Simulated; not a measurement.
Debugging a single point in a Gaussian basis of C₃H₇FOSi, SMILES F[SiH]1CCCO1 (unnamed code's Python interface).

Script `energy.py`:
```python
"""Single point of C3H7FOSi."""

import json
import logging
import sys

import dft as az

logging.basicConfig(stream=sys.stdout, format="%(levelname)s %(message)s")
log = logging.getLogger("dft_job")
log.setLevel(logging.INFO)

BASIS = "def2-SVPD"
FUNCTIONAL = "cam_b3lyp"


def main() -> None:
    mol = (
        az.Crystal.molecule()
        .atom("F", [2.7588, 0.2177, 0.199])
        .atom("Si", [1.2212, 0.0556, 0.872])
        .atom("C", [0.022, 1.1525, 0.0291])
        .atom("C", [-1.0572, 0.16, -0.3491])
        .atom("C", [-0.3954, -1.2161, -0.5341])
        .atom("O", [0.552, -1.4758, 0.4784])
        .atom("D", [1.226, 0.2654, 2.3271])
        .atom("H", [-0.3627, 1.9435, 0.7069])
        .atom("H", [0.4878, 1.5936, -0.8777])
        .atom("H", [-1.8086, 0.0966, 0.4694])
        .atom("H", [-1.5732, 0.4761, -1.2812])
        .atom("H", [0.1053, -1.2634, -1.5273])
        .atom("H", [-1.1759, -2.0056, -0.5126])
    )

    calculation = (
        mol.calculation()
        .basis(gaussian=BASIS)
        .functional(FUNCTIONAL)
    )
    print(calculation.to_yaml())
    out = calculation.run(threads=1)
    rep = out.report

    log.info(f"E = {rep['free_energy_ev']:.6f} eV = {rep['free_energy_ev'] / 27.211386246:.7f} Ha")
    print("converged:", rep["converged"], " doubts:", rep["published_state_doubts"] or "none")

    field = rep["mean_field"]
    print("<S^2> =", round(abs(field["state"]["spin_squared"]), 4), " relativity:", field["relativity"])
    print("passes:", field["passes"])
    if "symmetry" in field:
        print("occupied orbitals by irrep:", field["symmetry"]["occupied"])
    with open("c3h7fosi.json", "w") as handle:
        json.dump({k: rep[k] for k in ("free_energy_ev", "reference_energy_ev", "n_occupied", "n_virtual")}, handle, indent=1)


if __name__ == "__main__":
    main()
```

```console
$ python energy.py
Traceback (most recent call last):
  File "energy.py", line 57, in <module>
    main()
    ~~~~^^
  File "energy.py", line 26, in main
    .atom("D", [1.226, 0.2654, 2.3271])
     ~~~~^^^^^^^^^^^^^^^^^^^^^^^^^^^^^^
  ...
dft.errors.InputError: .atom('D', …): `D` is not an element symbol (H … Og, case-exact)
$ echo $?
1
```
(Library frames cut from the traceback.)

Why does it end like this?

The fault: the element symbol isn't valid. Mended:

```diff
--- before
+++ after
@@ -25,3 +25,3 @@
         .atom("O", [0.552, -1.4758, 0.4784])
-        .atom("D", [1.226, 0.2654, 2.3271])
+        .atom("H", [1.226, 0.2654, 2.3271])
         .atom("H", [-0.3627, 1.9435, 0.7069])
```

After the fix:

```console
$ python energy.py
crystal:
  periodic: [false, false, false]
  atoms:
    - { symbol: F, position_ang: [2.7588, 0.2177, 0.199] }
    - { symbol: Si, position_ang: [1.2212, 0.0556, 0.872] }
    - { symbol: C, position_ang: [0.022, 1.1525, 0.0291] }
    - { symbol: C, position_ang: [-1.0572, 0.16, -0.3491] }
    - { symbol: C, position_ang: [-0.3954, -1.2161, -0.5341] }
    - { symbol: O, position_ang: [0.552, -1.4758, 0.4784] }
    - { symbol: H, position_ang: [1.226, 0.2654, 2.3271] }
    - { symbol: H, position_ang: [-0.3627, 1.9435, 0.7069] }
    - { symbol: H, position_ang: [0.4878, 1.5936, -0.8777] }
    - { symbol: H, position_ang: [-1.8086, 0.0966, 0.4694] }
    - { symbol: H, position_ang: [-1.5732, 0.4761, -1.2812] }
    - { symbol: H, position_ang: [0.1053, -1.2634, -1.5273] }
    - { symbol: H, position_ang: [-1.1759, -2.0056, -0.5126] }
basis:
  gaussian:
    orbitals: def2-SVPD
hamiltonian:
  xc: cam_b3lyp

INFO E = -15858.385726 eV = -582.7849262 Ha
converged: True  doubts: none
<S^2> = 0.0  relativity: none
passes: {'evaluations': 15, 'products': 13}
occupied orbitals by irrep: [{'A': 28}, {'A': 28}]
```

File `c3h7fosi.json` afterwards:
```json
{
 "free_energy_ev": -15858.385725761806,
 "reference_energy_ev": -15858.385725761806,
 "n_occupied": [
  28,
  28
 ],
 "n_virtual": [
  158,
  158
 ]
}
```

Notes:
- Total energies depend on the basis set; only differences at equal settings carry meaning.
- The geometry is a force-field or estimated start, not a minimum of this method, and the basis set is short of its limit.
- The whole script took 5.2 s on 1 thread of AMD EPYC 9R45 (Zen 5), on a shared host, peak memory 0.54 GiB.

(A comment or docstring line of the script was reworded after the run, the code is as it ran; lines on the test bed's own set-up are left out of the output.)
